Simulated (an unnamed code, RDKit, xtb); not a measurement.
# C2H10N2OSi: ranking a sample of isomers

Which of a sample of isomers of C2H10N2OSi is the most stable in the gas at 298.15 K, and what are its properties? The sample is small against all isomers, and the most stable one of this formula need not be in it.

Plan: many cheap relaxations first (GFN2-xTB), then density-functional screening, relaxation at B3LYP/def2-SVP, vibrations (at GFN2-xTB) and a final energy. The numbers are computed, not measured.

**1. Drawing up candidates**

Isomers were taken from a list of plausible structures; this is a sample, not all of them. That gives 4 candidates.

| label | SMILES | spin |
| --- | --- | --- |
| c120 | CN[SiH](O)NC | singlet |
| c293 | CN[Si@H](N)OC | singlet |
| c297 | CCO[SiH](N)N | singlet |
| c787 | COC[SiH](N)N | singlet |

Candidates are built by distance geometry, with a force field where one applies, in up to four conformers (letters a to d).

**2. Search with GFN2-xTB**

All 14 starts are relaxed the same way. One of them, c293b (taken from a list of plausible isomers, embedded by distance geometry and MMFF94), in full:

The input, start.xyz:

```xyz
16
c293b
C     -1.709382    -0.638549    -2.046990
C      0.342577     2.118326    -0.222247
N     -0.978438    -1.074260    -0.863491
N      0.680616    -1.589454     0.955389
O      0.257045     0.913944     0.485172
Si     0.443623    -0.528965    -0.256335
H     -2.700364    -1.180326    -2.172988
H     -1.086013    -0.854234    -2.952903
H     -1.905264     0.423433    -2.007105
H     -0.915553    -2.104238    -0.847517
H      1.547510    -0.545667    -1.239771
H     -0.153047    -1.569614     1.529492
H      1.415425    -1.357143     1.537863
H      0.221485     2.963585     0.425790
H     -0.415165     2.175007    -1.013189
H      1.356093     2.246847    -0.733561
```

Launch:

```bash
xtb start.xyz --gfn 2 --opt
```

Output, shortened:

```text
* xtb version 6.7.1
[...]
          :  # basis functions                  40          :
[...]
          :  # electrons                        38          :
[...]
          :  Hamiltonian                  GFN2-xTB          :
[...]
          :  net charge                          0          :
          :  unpaired electrons                  0          :
[...]
   *** convergence criteria satisfied after 11 iterations ***
[...]
   *** GEOMETRY OPTIMIZATION CONVERGED AFTER 35 ITERATIONS ***
[...]
   *** convergence criteria satisfied after 3 iterations ***
[...]
         ::                     SUMMARY                     ::
         :::::::::::::::::::::::::::::::::::::::::::::::::::::
         :: total energy             -21.090512620475 Eh    ::
         :: gradient norm              0.000396258641 Eh/a0 ::
         :: HOMO-LUMO gap              6.521764993373 eV    ::
         ::.................................................::
         :: SCC energy               -21.322077860573 Eh    ::
         :: -> isotropic ES            0.056860658630 Eh    ::
         :: -> anisotropic ES          0.007180856115 Eh    ::
         :: -> anisotropic XC          0.004650864979 Eh    ::
         :: -> dispersion             -0.009727528579 Eh    ::
         :: repulsion energy           0.231565240097 Eh    ::
         :: add. restraining           0.000000000000 Eh    ::
         :: total charge               0.000000000000 e     ::
         :::::::::::::::::::::::::::::::::::::::::::::::::::::
[...]
        19        2.0000           -0.3577009              -9.7335 (HOMO)
        20                         -0.1180304              -3.2118 (LUMO)
[...]
     #   Z          covCN         q      C6AA      α(0)
     1   6          3.711    -0.022    21.108     6.566
     2   6          3.672     0.046    20.034     6.415
     3   7          2.588    -0.325    28.378     7.912
     4   7          2.541    -0.434    31.380     8.319
     5   8          1.621    -0.361    20.126     6.055
     6  14          3.408     0.555   104.701    20.109
     7   1          0.924     0.034     2.528     2.486
     8   1          0.924     0.017     2.779     2.607
     9   1          0.925     0.028     2.614     2.529
    10   1          0.861     0.144     1.442     1.881
    11   1          0.917    -0.084     5.020     3.504
    12   1          0.861     0.154     1.375     1.837
    13   1          0.861     0.143     1.448     1.885
    14   1          0.924     0.047     2.363     2.404
[...]
     #   Z sym  total        # sym  WBO       # sym  WBO       # sym  WBO
 ---------------------------------------------------------------------------
     1   6      3.986 --     3      1.044     9      0.991     7      0.982
                             8      0.981
     2   6      3.952 --     5      1.001    16      0.987    14      0.980
                            15      0.979
     3   7      3.244 --     6      1.091     1      1.044    10      0.967
     4   7      3.137 --     6      1.059    13      0.978    12      0.968
     5   8      2.264 --     6      1.119     2      1.001
     6  14      4.142 --     5      1.119     3      1.091     4      1.059
                            11      0.864
     7   1      0.999 --     1      0.982
     8   1      1.000 --     1      0.981
     9   1      0.999 --     1      0.991
    10   1      0.979 --     3      0.967
[...]
molecular dipole:
                 x           y           z       tot (Debye)
 q only:       -0.080       0.056      -0.279
   full:       -0.232       0.265      -0.306       1.186
molecular quadrupole (traceless):
[...]
          | TOTAL ENERGY              -21.090512620475 Eh   |
          | GRADIENT NORM               0.000396258641 Eh/α |
          | HOMO-LUMO GAP               6.521764993373 eV   |
           -------------------------------------------------
[...]
```

**3. Distinct minima at GFN2-xTB**

14 of the 14 relaxations converged. 14 distinct structures remain:

```
label  start   SMILES after     spin  energy (kcal/mol)
c120d  drawn   CN[SiH](O)NC  singlet                0.0
c120a  drawn   CN[SiH](O)NC  singlet                1.3
c120c  drawn   CN[SiH](O)NC  singlet                2.8
c120b  drawn   CN[SiH](O)NC  singlet                2.9
c297b  drawn   CCO[SiH](N)N  singlet                3.7
c297a  drawn   CCO[SiH](N)N  singlet                3.7
c293b  drawn  CN[Si@H](N)OC  singlet                7.0
c293a  drawn  CN[Si@H](N)OC  singlet                7.2
c293c  drawn  CN[Si@H](N)OC  singlet                7.6
c293d  drawn  CN[Si@H](N)OC  singlet                7.8
c787c  drawn   COC[SiH](N)N  singlet               44.5
c787d  drawn   COC[SiH](N)N  singlet               45.0
c787b  drawn   COC[SiH](N)N  singlet               45.0
c787a  drawn   COC[SiH](N)N  singlet               45.1
```

**4. Single points on the low minima**

A choice of the minima (the low ones first, few conformers of a pattern, up to a cap) and the lowest that fell apart get a single point at r2SCAN-D4/def2-SVP on the tight-binding geometry, and one at HF/STO-3G for comparison. The lowest singlets are also tried as triplets at the same geometry (label ending in t). Within 30 kcal/mol but not screened, among others: c120c, c120b, c293c, c293d. The first, c120d:

The input, input.yaml:

```yaml
crystal:
  periodic: [false, false, false]
  atoms:
    - symbol: C
      position_ang: [-0.855002, -1.566516, 0.128308]
    - symbol: C
      position_ang: [1.678531, 3.160552, -0.327925]
    - symbol: "N"
      position_ang: [-0.674547, -0.135748, 0.131608]
    - symbol: N
      position_ang: [0.595985, 2.235828, -0.099206]
    - symbol: O
      position_ang: [1.744637, -0.022156, -1.169297]
    - symbol: Si
      position_ang: [0.902988, 0.553010, 0.096637]
    - symbol: H
      position_ang: [-1.831460, -1.822795, -0.290769]
    - symbol: H
      position_ang: [-0.079822, -2.008473, -0.492143]
    - symbol: H
      position_ang: [-0.781361, -2.006716, 1.129501]
    - symbol: H
      position_ang: [-1.377072, 0.319725, 0.692870]
    - symbol: H
      position_ang: [1.821822, 0.166910, 1.171647]
    - symbol: H
      position_ang: [1.389753, 0.081464, -2.049297]
    - symbol: H
      position_ang: [-0.128674, 2.653821, 0.462658]
    - symbol: H
      position_ang: [2.426932, 2.667829, -0.943283]
    - symbol: H
      position_ang: [1.314590, 4.045325, -0.855210]
    - symbol: H
      position_ang: [2.163026, 3.485574, 0.600098]
basis:
  gaussian: {orbitals: def2-SVP}
hamiltonian: {xc: {name: r2SCAN}, dispersion: d4}
scf: {lower_state_search: off}
```

Launch:

```bash
dft run input.yaml --threads 4 --pin off --max-ram 7830MiB --events-out events.jsonl --progress --plain --runs-dir runs
```

Output, shortened:

```text
Warning: RAYON_NUM_THREADS=4 ignored (pool sized by the plan → 4); use --threads N
Functional definition: r2SCAN
  name "r2SCAN"
[...]
1579 factors; their error is unknown
[...]
mean field -15131.11229339 eV, -556.0581205457 hartree, gradient 4.5e-6 eV, S^2 0.000000; 0 other end points of the search recorded, 0 dependent functions left out
reference -15131.11230545 eV, -556.0581209890 hartree; 29, 29 occupied and 109, 109 virtual orbitals, 1579 factors
Total energy: -15131.20126730 eV, -556.0613902768 hartree
Checks for a lower state left out: stability, starts, cluster_reference, orbital_swaps, neighbouring_geometries, increment
```

Run time: 2.1 s. Hardware: 4 threads of Arm Neoverse V1, shared host; peak memory 0.17 GiB.

Relative energies in kcal/mol, each column from its lowest structure that stays in one piece:

```
 label         SMILES     spin  GFN2-xTB  HF/STO-3G  r2SCAN-D4/def2-SVP
 c297b   CCO[SiH](N)N  singlet       3.7        2.2                 0.0
 c297a   CCO[SiH](N)N  singlet       3.7        0.0                 0.1
 c120d   CN[SiH](O)NC  singlet       0.0       10.3                10.0
 c120a   CN[SiH](O)NC  singlet       1.3       10.1                10.3
 c293a  CN[Si@H](N)OC  singlet       7.2        5.4                11.6
 c293b  CN[Si@H](N)OC  singlet       7.0        7.8                13.1
c120dt   CN[SiH](O)NC  triplet         –          –               150.7
c297bt   CCO[SiH](N)N  triplet         –          –               152.6
```

Measured from c297b, GFN2-xTB misplaces c120d by 14 kcal/mol against r2SCAN-D4/def2-SVP, so minima dropped on its energies alone could hide the lowest isomer.

**5. Third filter: density-functional geometries**

3 candidates are relaxed at B3LYP/def2-SVP (chosen among the lowest in one piece, one conformer a pattern). The first, c297b:

The input, input.yaml:

```yaml
crystal:
  periodic: [false, false, false]
  atoms:
    - symbol: C
      position_ang: [2.001104, -0.051187, 0.525241]
    - symbol: C
      position_ang: [0.925609, 0.641724, -0.299808]
    - symbol: "N"
      position_ang: [-1.029305, 1.097525, -3.008901]
    - symbol: "N"
      position_ang: [-2.652905, 0.355137, -0.984445]
    - symbol: O
      position_ang: [0.147458, -0.317516, -0.957578]
    - symbol: Si
      position_ang: [-1.224340, -0.137927, -1.811958]
    - symbol: H
      position_ang: [2.620268, 0.687150, 1.028095]
    - symbol: H
      position_ang: [2.626022, -0.662780, -0.120234]
    - symbol: H
      position_ang: [1.539586, -0.696495, 1.268294]
    - symbol: H
      position_ang: [1.387102, 1.306979, -1.040679]
    - symbol: H
      position_ang: [0.290118, 1.255425, 0.351592]
    - symbol: H
      position_ang: [-1.375470, -1.527435, -2.221768]
    - symbol: H
      position_ang: [-0.201924, 1.043082, -3.581690]
    - symbol: H
      position_ang: [-1.823230, 1.298614, -3.594531]
    - symbol: H
      position_ang: [-2.874399, -0.055320, -0.094493]
    - symbol: H
      position_ang: [-2.966005, 1.309508, -1.027381]
basis:
  gaussian:
    orbitals: def2-SVP
scf:
  lower_state_search: off
relax:
  f_tol: 0.006
hamiltonian:
  xc: {name: B3LYP}
```

Launch:

```bash
dft run input.yaml --threads 4 --pin off --max-ram 7830MiB --events-out events.jsonl --progress --plain --runs-dir runs
```

Output, shortened:

```text
Warning: RAYON_NUM_THREADS=4 ignored (pool sized by the plan → 4); use --threads N
[...]
Functional definition: B3LYP
  name "B3LYP"
[...]
1508 factors; integrals over basis functions are off by at most 4.8e-4 eV
[...]
mean field -15136.97741544 eV, -556.2736598056 hartree, gradient 4.0e-6 eV, S^2 0.000000; 0 other end points of the search recorded, 0 dependent functions left out
[...]
reference -15136.97771118 eV, -556.2736706739 hartree; 29, 29 occupied and 109, 109 virtual orbitals, 1508 factors
relax step   1: F+E_penalty+E_count = -15136.97741544 eV  Δ(F+E_penalty+E_count) = +0.000e0 eV  max|allowed force component| = 1.058e0 eV/Å  Δτ_max = 0.0000 Å  (15 SCF iters, accepted)
[...]
relax step   5: F+E_penalty+E_count = -15137.14351117 eV  Δ(F+E_penalty+E_count) = -3.077e-2 eV  max|allowed force component| = 2.206e-1 eV/Å  Δτ_max = 0.0990 Å  (19 SCF iters, accepted)
[...]
Atom 7 at     2.731990    -0.399795    -0.331036 Å, force     0.000681    -0.000469    -0.000081 eV/Å
Atom 8 at     1.789527    -0.790691     1.128540 Å, force    -0.000372    -0.000309     0.000158 eV/Å
Atom 9 at     1.097184     1.437697    -0.889890 Å, force     0.000066     0.000453    -0.000552 eV/Å
Atom 10 at     0.160964     1.047311     0.567253 Å, force    -0.001388     0.000524     0.000808 eV/Å
Atom 11 at    -1.649255    -1.570362    -2.166053 Å, force     0.000448    -0.000757     0.000043 eV/Å
Atom 12 at    -0.020834     0.847391    -3.569349 Å, force     0.000250    -0.000082     0.000355 eV/Å
Atom 13 at    -1.628097     1.306576    -3.657367 Å, force    -0.000221    -0.000262    -0.000090 eV/Å
Atom 14 at    -3.227128    -0.081345    -0.390103 Å, force    -0.000350     0.000632     0.000075 eV/Å
Atom 15 at    -2.674401     1.470877    -0.719810 Å, force    -0.000549    -0.000111     0.000819 eV/Å
Dipole moment:    -0.119996     0.334367    -0.014178 e Å
Checks for a lower state left out: stability, starts, cluster_reference, orbital_swaps, neighbouring_geometries, increment
```

Run time: 37 s. Hardware: 4 threads of Arm Neoverse V1, shared host; peak memory 0.33 GiB.

Energy change by step (eV): 0.0000, -0.1062, -0.1353, -0.1254, -0.1661, -0.1710, -0.1735, -0.1742, -0.1745, -0.1748, -0.1750, -0.1752, -0.1756, -0.1757, -0.1758, -0.1759, -0.1759, -0.1759.

After the run. Bond lengths: C1–C2 1.519 Å, C2–O5 1.415 Å, N3–Si6 1.730 Å, N4–Si6 1.724 Å, O5–Si6 1.673 Å, C1–H7 1.102 Å, C1–H8 1.101 Å, C1–H9 1.101 Å, C2–H10 1.107 Å, C2–H11 1.109 Å, Si6–H12 1.486 Å, N3–H13 1.016 Å, N3–H14 1.015 Å, N4–H15 1.015 Å, N4–H16 1.015 Å. Some angles: C1–C2–O5 109.6°, C2–O5–Si6 125.4°, N3–Si6–N4 105.4°, N3–Si6–O5 106.4°, N4–Si6–O5 117.9°, C1–C2–H10 110.2°, C1–C2–H11 109.9°, O5–C2–H10 110.5°, O5–C2–H11 110.1°, C2–C1–H7 110.8°.

**6. The relaxed candidates**

```csv
label,spin,r2SCAN-D4/def2-SVP (kcal/mol),"B3LYP/def2-SVP, relaxed (kcal/mol)",time
c297b,singlet,0.0,0.0,37 s
c120d,singlet,10.0,7.7,48 s
c293a,singlet,11.6,10.7,1.7 min
```

c297b: Bond lengths: C1–C2 1.519 Å, C2–O5 1.415 Å, N3–Si6 1.730 Å, N4–Si6 1.724 Å, O5–Si6 1.673 Å, C1–H7 1.102 Å, C1–H8 1.101 Å, C1–H9 1.101 Å, C2–H10 1.107 Å, C2–H11 1.109 Å, Si6–H12 1.486 Å, N3–H13 1.016 Å, N3–H14 1.015 Å, N4–H15 1.015 Å, N4–H16 1.015 Å. Some angles: C1–C2–O5 109.6°, C2–O5–Si6 125.4°, N3–Si6–N4 105.4°, N3–Si6–O5 106.4°, N4–Si6–O5 117.9°, C1–C2–H10 110.2°, C1–C2–H11 109.9°, O5–C2–H10 110.5°, O5–C2–H11 110.1°, C2–C1–H7 110.8°.

c120d: Bond lengths: C1–N3 1.452 Å, C2–N4 1.451 Å, N3–Si6 1.731 Å, N4–Si6 1.725 Å, O5–Si6 1.677 Å, C1–H7 1.106 Å, C1–H8 1.101 Å, C1–H9 1.108 Å, N3–H10 1.016 Å, Si6–H11 1.487 Å, O5–H12 0.965 Å, N4–H13 1.016 Å, C2–H14 1.102 Å, C2–H15 1.108 Å, C2–H16 1.106 Å. Some angles: C1–N3–Si6 126.4°, C2–N4–Si6 126.6°, N3–Si6–N4 104.5°, N3–Si6–O5 106.9°, N4–Si6–O5 119.0°, C1–N3–H10 113.8°, Si6–N3–H10 116.6°, N3–C1–H7 111.9°, N3–C1–H8 109.3°, N3–C1–H9 113.7°.

c293a: Bond lengths: C1–N3 1.450 Å, C2–O5 1.403 Å, N3–Si6 1.723 Å, N4–Si6 1.718 Å, O5–Si6 1.675 Å, C1–H7 1.108 Å, C1–H8 1.102 Å, C1–H9 1.106 Å, N3–H10 1.016 Å, Si6–H11 1.497 Å, N4–H12 1.014 Å, N4–H13 1.013 Å, C2–H14 1.107 Å, C2–H15 1.108 Å, C2–H16 1.103 Å. Some angles: C1–N3–Si6 128.0°, C2–O5–Si6 125.5°, N3–Si6–N4 107.3°, N3–Si6–O5 118.5°, N4–Si6–O5 101.6°, C1–N3–H10 114.2°, Si6–N3–H10 117.1°, N3–C1–H7 113.5°, N3–C1–H8 109.8°, N3–C1–H9 112.2°.

**7. Harmonic analysis of the finalists**

The lowest few in one piece go on as finalists. In this search the thermal terms come from GFN2-xTB at its own nearest minimum. The first, c297b:

The input, start.xyz:

```xyz
16
c297b
C      2.061778     0.020601     0.435302
C      0.818597     0.609042    -0.210173
N     -0.892606     0.945366    -3.057717
N     -2.641289     0.492387    -0.987645
O      0.127201    -0.401207    -0.919169
Si    -1.277525    -0.178809    -1.800553
H      2.613583     0.791446     0.997526
H      2.731990    -0.399795    -0.331036
H      1.789527    -0.790691     1.128540
H      1.097184     1.437697    -0.889890
H      0.160964     1.047311     0.567253
H     -1.649255    -1.570362    -2.166053
H     -0.020834     0.847391    -3.569349
H     -1.628097     1.306576    -3.657367
H     -3.227128    -0.081345    -0.390103
H     -2.674401     1.470877    -0.719810
```

Launch:

```bash
xtb start.xyz --gfn 2 --ohess tight
```

Output, shortened:

```text
* xtb version 6.7.1
[...]
          :  # basis functions                  40          :
[...]
          :  # electrons                        38          :
[...]
          :  Hamiltonian                  GFN2-xTB          :
[...]
          :  net charge                          0          :
          :  unpaired electrons                  0          :
[...]
   *** convergence criteria satisfied after 11 iterations ***
[...]
   *** GEOMETRY OPTIMIZATION CONVERGED AFTER 25 ITERATIONS ***
[...]
   *** convergence criteria satisfied after 3 iterations ***
[...]
         ::                     SUMMARY                     ::
         :::::::::::::::::::::::::::::::::::::::::::::::::::::
         :: total energy             -21.095813286987 Eh    ::
         :: gradient norm              0.000222163971 Eh/a0 ::
         :: HOMO-LUMO gap              6.969735149496 eV    ::
         ::.................................................::
         :: SCC energy               -21.333427006698 Eh    ::
         :: -> isotropic ES            0.061525904788 Eh    ::
         :: -> anisotropic ES          0.006781758006 Eh    ::
         :: -> anisotropic XC          0.005782016414 Eh    ::
         :: -> dispersion             -0.009272526834 Eh    ::
         :: repulsion energy           0.237613719711 Eh    ::
         :: add. restraining           0.000000000000 Eh    ::
         :: total charge              -0.000000000000 e     ::
         :::::::::::::::::::::::::::::::::::::::::::::::::::::
[...]
        19        2.0000           -0.3687673             -10.0347 (HOMO)
        20                         -0.1126356              -3.0650 (LUMO)
[...]
molecular dipole:
                 x           y           z       tot (Debye)
 q only:       -0.022       0.335      -0.100
   full:        0.096       0.568      -0.013       1.464
molecular quadrupole (traceless):
[...]
          | TOTAL ENERGY              -21.095813287031 Eh   |
          | TOTAL ENTHALPY            -20.956183920866 Eh   |
          | TOTAL FREE ENERGY         -21.001594750987 Eh   |
          | GRADIENT NORM               0.000222472408 Eh/α |
[...]
```

**8. Zero-point energy and free-energy terms**

As xtb prints them, at 298.15 K, with its own treatment of low modes:

```
label         SMILES     spin  lowest mode (cm⁻¹)  zero-point (kcal/mol)  G − E (kcal/mol)
c297b   CCO[SiH](N)N  singlet                  17                   80.8              59.1
c120d   CN[SiH](O)NC  singlet                  81                   81.2              59.9
c293a  CN[Si@H](N)OC  singlet                  64                   80.8              59.1
```

**9. Energies at the top level**

Each finalist gets a single point at CCSD(T)/def2-SVP + MP2/def2-TZVPP - MP2/def2-SVP.

c297b, CCSD(T)/def2-SVP:

The input, input.yaml:

```yaml
crystal:
  periodic: [false, false, false]
  atoms:
    - symbol: C
      position_ang: [2.061778, 0.020601, 0.435302]
    - symbol: C
      position_ang: [0.818597, 0.609042, -0.210173]
    - symbol: "N"
      position_ang: [-0.892606, 0.945366, -3.057717]
    - symbol: "N"
      position_ang: [-2.641289, 0.492387, -0.987645]
    - symbol: O
      position_ang: [0.127201, -0.401207, -0.919169]
    - symbol: Si
      position_ang: [-1.277525, -0.178809, -1.800553]
    - symbol: H
      position_ang: [2.613583, 0.791446, 0.997526]
    - symbol: H
      position_ang: [2.731990, -0.399795, -0.331036]
    - symbol: H
      position_ang: [1.789527, -0.790691, 1.128540]
    - symbol: H
      position_ang: [1.097184, 1.437697, -0.889890]
    - symbol: H
      position_ang: [0.160964, 1.047311, 0.567253]
    - symbol: H
      position_ang: [-1.649255, -1.570362, -2.166053]
    - symbol: H
      position_ang: [-0.020834, 0.847391, -3.569349]
    - symbol: H
      position_ang: [-1.628097, 1.306576, -3.657367]
    - symbol: H
      position_ang: [-3.227128, -0.081345, -0.390103]
    - symbol: H
      position_ang: [-2.674401, 1.470877, -0.719810]
basis:
  gaussian:
    orbitals: def2-SVP
correlation:
  method: ccsd_t
  frozen_orbitals: {C: 1, "N": 1, Si: 5, O: 1, H: 0}
```

Launch:

```bash
dft run input.yaml --threads 4 --pin off --max-ram 7830MiB --events-out events.jsonl --progress --plain --runs-dir runs
```

Output, shortened:

```text
Warning: RAYON_NUM_THREADS=4 ignored (pool sized by the plan → 4); use --threads N
Functional definition: HF
  name "HF"
[...]
1395 factors; integrals over basis functions are off by at most 1.2e-3 eV
[...]
mean field -15076.93690011 eV, -554.0672115643 hartree, gradient 2.5e-6 eV, S^2 0.000000; 0 other end points of the search recorded, 0 dependent functions left out
10 core orbitals not correlated: weight in the atoms' cores, before any rotation towards them, 1.000 or more for the frozen orbitals, at most 0.000 for the correlated occupied ones
reference -15076.93690011 eV, -554.0672115643 hartree; 19, 19 occupied and 109, 109 virtual orbitals, 1395 factors
second order -24.72393507 eV of doubles, -0.00000000 eV of singles
cycle   1  -25.71630361 eV  change   -9.9e-1 eV  update   1.0e-1
[...]
cycle   9  -26.46446622 eV  change    5.1e-6 eV  update   1.4e-5
perturbative correction -0.68031746 eV, -0.0250012057 hartree
Total energy: -15104.08168379 eV, -555.0647639652 hartree
```

Wall time 26 s (4 threads of Arm Neoverse V1, shared host); peak memory 1.1 GiB.

(Continued in part 2 of 2.)
